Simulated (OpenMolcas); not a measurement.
**One shape, several levels: SiBrCl3 (bromotrichlorosilane)**

We compute a comparison of 6 runs (HF/3-21G, B2PLYP/cc-pVDZ, B3LYP/cc-pVDZ, BHLYP/cc-pVDZ, BLYP/cc-pVDZ, revPBE/cc-pVDZ) of SiBrCl3 (bromotrichlorosilane). 

Program for the calculation: OpenMolcas 26.06.

### 1 The molecule

The species is SiBrCl3 (5 atoms), meant as a singlet with charge 0. As SMILES, `Cl[Si](Cl)(Cl)Br`. Geometry: relaxed at PBE0-D4/def2-TZVP.

Bond lengths: Cl1–Si2 2.023 Å, Si2–Cl3 2.023 Å, Si2–Cl4 2.023 Å, Si2–Br5 2.188 Å. Angles: Cl1–Si2–Cl3 109.3°, Cl1–Si2–Cl4 109.3°, Cl1–Si2–Br5 109.7°, Cl3–Si2–Cl4 109.3°, Cl3–Si2–Br5 109.7°, Cl4–Si2–Br5 109.7°.

### 2 Energy and gradient at HF/3-21G (run 1)

File run.input:

```
&GATEWAY
  BasLib=$CurrDir
  Coord
  5
  angstrom
  Cl      -0.852900      -0.217700       1.821600
  Si       0.003400      -0.042600      -0.003200
  Cl       1.690500      -1.158200      -0.059200
  Cl      -1.285700      -0.709700      -1.412800
  Br       0.494400       2.054400      -0.387900
  Basis=3-21G
  Group=NoSym

&SEWARD

&SCF
  Thresholds=1e-10 1e-07 1e-07 1e-05
  PrOrbitals=1 2

&ALASKA
```

The basis set 3-21G is read from a file made from the Basis Set Exchange's data (not shown).

Run with:

```bash
$ export MOLCAS_MEM=1860
$ pymolcas run.input > run.log
```

Standard output:

```text
--- Start Module: gateway ---
[...]
--- Stop Module: gateway /rc=_RC_ALL_IS_WELL_ ---
[...]
      Basis functions           74
[...]
--- Start Module: scf ---
[...]
       Convergence after  11 Iterations
[...]
::    Total SCF energy                              -4219.4720984787
[...]
      Total spin, S                                     0.0000000000
[...]
      Total electronic charge=  100.000000
      Total            charge=   -0.000000
[...]
      Dipole Moment (debye):
      Origin of the operator (angstrom)=    0.1107    0.4155   -0.0872
                   X=  1.9360E-01               Y=  8.2825E-01               Z= -1.5202E-01           Total=  8.6405E-01
      Quadrupole Moment (debye*angstrom):
[...]
--- Stop Module: scf /rc=_RC_ALL_IS_WELL_ ---
[...]
--- Start Module: alaska ---
[...]
 *              Molecular gradients               *
 **************************************************
  Irreducible representation: a
 ------------------------------------------------------------------------------------------
                              X                       Y                       Z
 ------------------------------------------------------------------------------------------
  CL1               2.03364060068232E-02    5.22821897955339E-03   -4.29816348119374E-02
  SI2              -4.12911351385192E-03   -1.75306678565708E-02    3.21570631077428E-03
  CL3              -3.92620351774191E-02    2.72625969694182E-02    1.10750496849193E-03
  CL4               3.04819124374731E-02    1.67641195335975E-02    3.28388605072512E-02
  BR5              -7.42716975304170E-03   -3.17242676260747E-02    5.81956302549358E-03
 ------------------------------------------------------------------------------------------
--- Stop Module: alaska /rc=_RC_ALL_IS_WELL_ ---
[...]
```

Wall time 5.1 s (1 thread of Intel Xeon Platinum 8488C (Sapphire Rapids), shared host); peak memory 0.43 GiB.

### 3 A single-point energy at B2PLYP/cc-pVDZ (run 2)

File run.input:

```
* BrCl3Si Kohn-Sham DFT

&GATEWAY
 BasLib=$CurrDir
 Coord
 5
 angstrom
 Cl      -0.852900      -0.217700       1.821600
 Si       0.003400      -0.042600      -0.003200
 Cl       1.690500      -1.158200      -0.059200
 Cl      -1.285700      -0.709700      -1.412800
 Br       0.494400       2.054400      -0.387900
 Basis=cc-pVDZ
 Group=NoSym

&SEWARD
 GridInput
 Grid=UltraFine
 End of Grid

&SCF
 KSDFT=B2PLYP_SCF
 Thresholds=1e-10 1e-07 1e-07 1e-05
 PrOrbitals=1

&MBPT2
 Frozen=29
```

The basis set cc-pVDZ is read from a file made from the Basis Set Exchange's data (not shown).

Run with:

```bash
$ export MOLCAS_MEM=1860
$ pymolcas run.input > run.log
```

Standard output:

```text
--- Start Module: gateway ---
[...]
--- Stop Module: gateway /rc=_RC_ALL_IS_WELL_ ---
[...]
      Basis functions           99
[...]
--- Start Module: scf ---
[...]
       Convergence after  12 Iterations
[...]
::    Total KS-DFT energy                           -4243.2303179993
[...]
      Total spin, S                                     0.0000000000
[...]
      Total electronic charge=  100.000000
      Total            charge=   -0.000000
[...]
      Dipole Moment (debye):
      Origin of the operator (angstrom)=    0.1107    0.4155   -0.0872
                   X=  4.0965E-02               Y=  1.7639E-01               Z= -3.2411E-02           Total=  1.8396E-01
      Quadrupole Moment (debye*angstrom):
[...]
--- Stop Module: scf /rc=_RC_ALL_IS_WELL_ ---
[...]
--- Start Module: mbpt2 ---
[...]
 ###    WARNING: MP2 implementation intended for RHF references only         ###
 ###############################################################################
MBPT2 WARNING: Reference function according to RunFile:KS-DFT
I'll assume you know what you're doing and continue
WARNING!
Default frozen orbitals as non valence orbitals is overwritten by user input.
Default values:  31
[...]
       Reference weight ( Cref**2 )         =        0.72970
::    Total MBPT2 energy                            -4243.9841534088
[...]
      Total MBPT2 calculations                           0.52      0.58
--- Stop Module: mbpt2 /rc=_RC_ALL_IS_WELL_ ---
[...]
```

Run time: 23 s. Hardware: 1 thread of Intel Xeon Platinum 8488C (Sapphire Rapids), shared host; peak memory 0.55 GiB.

### 4 Energy and gradient at B3LYP/cc-pVDZ (run 3)

File coord.xyz:

```xyz
5

Cl    -0.852900    -0.217700     1.821600
Si     0.003400    -0.042600    -0.003200
Cl     1.690500    -1.158200    -0.059200
Cl    -1.285700    -0.709700    -1.412800
Br     0.494400     2.054400    -0.387900
```

File calc.inp:

```
* BrCl3Si Kohn-Sham DFT
>>> EXPORT MOLCAS_PRINT=2

&GATEWAY
 BASLIB=$CurrDir
 COORD=coord.xyz
 BASIS=cc-pVDZ
 GROUP=NoSym

&SEWARD
 GRIDINPUT
 Grid=UltraFine
 End of Grid

&SCF
 KSDFT=B3LYP
 THRESHOLDS=1e-10 1e-07 1e-07 1e-05
 PRORBITALS=1 1

&ALASKA
```

The basis set cc-pVDZ is read from a file made from the Basis Set Exchange's data (not shown).

Run with:

```bash
$ export MOLCAS_MEM=1860
$ pymolcas calc.inp > calc.log
```

Standard output:

```text
--- Start Module: gateway ---
[...]
--- Stop Module: gateway /rc=_RC_ALL_IS_WELL_ ---
[...]
      Basis functions           99
[...]
--- Start Module: scf ---
[...]
       Convergence after  12 Iterations
[...]
::    Total KS-DFT energy                           -4244.5047385373
[...]
      Total spin, S                                     0.0000000000
[...]
      Total electronic charge=  100.000000
      Total            charge=   -0.000000
[...]
      Dipole Moment (debye):
      Origin of the operator (angstrom)=    0.1107    0.4155   -0.0872
                   X=  4.1453E-02               Y=  1.7841E-01               Z= -3.2779E-02           Total=  1.8607E-01
      Quadrupole Moment (debye*angstrom):
[...]
--- Stop Module: scf /rc=_RC_ALL_IS_WELL_ ---
[...]
--- Start Module: alaska ---
[...]
 *              Molecular gradients               *
 **************************************************
  Irreducible representation: a
 ------------------------------------------------------------------------------------------
                              X                       Y                       Z
 ------------------------------------------------------------------------------------------
  CL1               7.91308326610007E-03    1.77851199589529E-03   -1.68095103142036E-02
  SI2              -1.29530742229367E-03   -5.44303689715164E-03    9.97364318616523E-04
  CL3              -1.54509491553583E-02    1.04152174423824E-02    4.89437745275212E-04
  CL4               1.18878203613484E-02    6.29894416563559E-03    1.29291883433993E-02
  BR5              -3.05464704953451E-03   -1.30496367066399E-02    2.39351990695802E-03
 ------------------------------------------------------------------------------------------
--- Stop Module: alaska /rc=_RC_ALL_IS_WELL_ ---
[...]
```

Run time: 30 s. Hardware: 1 thread of Intel Xeon Platinum 8488C (Sapphire Rapids), shared host; peak memory 0.55 GiB.

Runs 4 to 5 aren't shown in full; the table further down has their settings and results.

### 5 Energy and gradient at revPBE/cc-pVDZ (run 6)

File mol.input:

```
* BrCl3Si Kohn-Sham DFT
>>> EXPORT MOLCAS_PRINT=2

&GATEWAY
 BasLib = $CurrDir
 BasisSet
 Cl.cc-pVDZ....
 Cl1 -0.852900 -0.217700 1.821600 angstrom
 Cl3 1.690500 -1.158200 -0.059200 angstrom
 Cl4 -1.285700 -0.709700 -1.412800 angstrom
 End of Basis
 BasisSet
 Si.cc-pVDZ....
 Si2 0.003400 -0.042600 -0.003200 angstrom
 End of Basis
 BasisSet
 Br.cc-pVDZ....
 Br5 0.494400 2.054400 -0.387900 angstrom
 End of Basis

&SEWARD
 GridInput
 Grid=UltraFine
 End of Grid

&SCF
 KSDFT = revPBE
 Thresholds = 1e-10 1e-07 1e-07 1e-05
 PrOrbitals = 1 1

&ALASKA
```

The basis set cc-pVDZ is read from a file made from the Basis Set Exchange's data (not shown).

Run with:

```bash
$ export MOLCAS_MEM=1860
$ pymolcas mol.input > mol.log
```

Standard output:

```text
--- Start Module: gateway ---
[...]
--- Stop Module: gateway /rc=_RC_ALL_IS_WELL_ ---
[...]
      Basis functions           99
[...]
--- Start Module: scf ---
[...]
       Convergence after  14 Iterations
[...]
::    Total KS-DFT energy                           -4243.8820554363
[...]
      Total spin, S                                     0.0000000000
[...]
      Total electronic charge=  100.000000
      Total            charge=   -0.000000
[...]
      Dipole Moment (debye):
      Origin of the operator (angstrom)=    0.1107    0.4155   -0.0872
                   X=  4.0279E-02               Y=  1.7343E-01               Z= -3.1859E-02           Total=  1.8088E-01
      Quadrupole Moment (debye*angstrom):
[...]
--- Stop Module: scf /rc=_RC_ALL_IS_WELL_ ---
[...]
--- Start Module: alaska ---
[...]
 *              Molecular gradients               *
 **************************************************
  Irreducible representation: a
 ------------------------------------------------------------------------------------------
                              X                       Y                       Z
 ------------------------------------------------------------------------------------------
  CL1               9.67107424744640E-03    2.10405795940805E-03   -2.05715565216735E-02
  CL3              -1.89413966486853E-02    1.26783074668744E-02    6.13306194771290E-04
  CL4               1.45338388025600E-02    7.63407473855438E-03    1.58409486822215E-02
  SI2              -1.53430190804738E-03   -6.48627929465739E-03    1.19484415347326E-03
  BR5              -3.72921449313779E-03   -1.59301608700275E-02    2.92245749136910E-03
 ------------------------------------------------------------------------------------------
--- Stop Module: alaska /rc=_RC_ALL_IS_WELL_ ---
[...]
```

Wall time 41 s (1 thread of Intel Xeon Platinum 8488C (Sapphire Rapids), shared host); peak memory 0.55 GiB.

### 6 All runs side by side

```
run           level      task  frozen core orbitals   energy (Eh)  dipole moment (D)  HOMO energy (eV)  LUMO energy (eV)  wall time
  1        HF/3-21G  gradient                     –  -4219.472098               0.86            -12.58              1.95      5.1 s
  2  B2PLYP/cc-pVDZ    energy                    29  -4243.433854               0.18            -10.10              0.60       23 s
  3   B3LYP/cc-pVDZ  gradient                     –  -4244.504739               0.19             -8.66             -1.06       30 s
  4   BHLYP/cc-pVDZ  gradient                     –  -4244.421031               0.19            -10.16              0.24       30 s
  5    BLYP/cc-pVDZ  gradient                     –  -4244.422139               0.18             -7.37             -1.61       35 s
  6  revPBE/cc-pVDZ  gradient                     –  -4243.882055               0.18             -7.59             -1.69       41 s
```

### 7 Outcome

| quantity | value |
| --- | --- |
| run 6: total energy | -4243.88206 Eh |
| run 6: dipole moment | 0.18 D |
| run 6: HOMO energy | -7.59 eV |
| run 6: LUMO energy | -1.69 eV |
| run 6: HOMO–LUMO gap | 5.90 eV |
| run 6: largest force on an atom | 1.174 eV/Å |

The dipole moment (its size) runs from 0.18 D (revPBE/cc-pVDZ) to 0.86 D (HF/3-21G). The two ends differ in method and basis. The HOMO–LUMO gap runs from 5.76 eV (BLYP/cc-pVDZ) to 14.52 eV (HF/3-21G). For B2PLYP the log adds the whole second-order term; the table takes 0.27 of it, as the functional is defined. Totals of different functionals can't be ranked against each other. All runs together took 2.7 min, the longest 41 s.
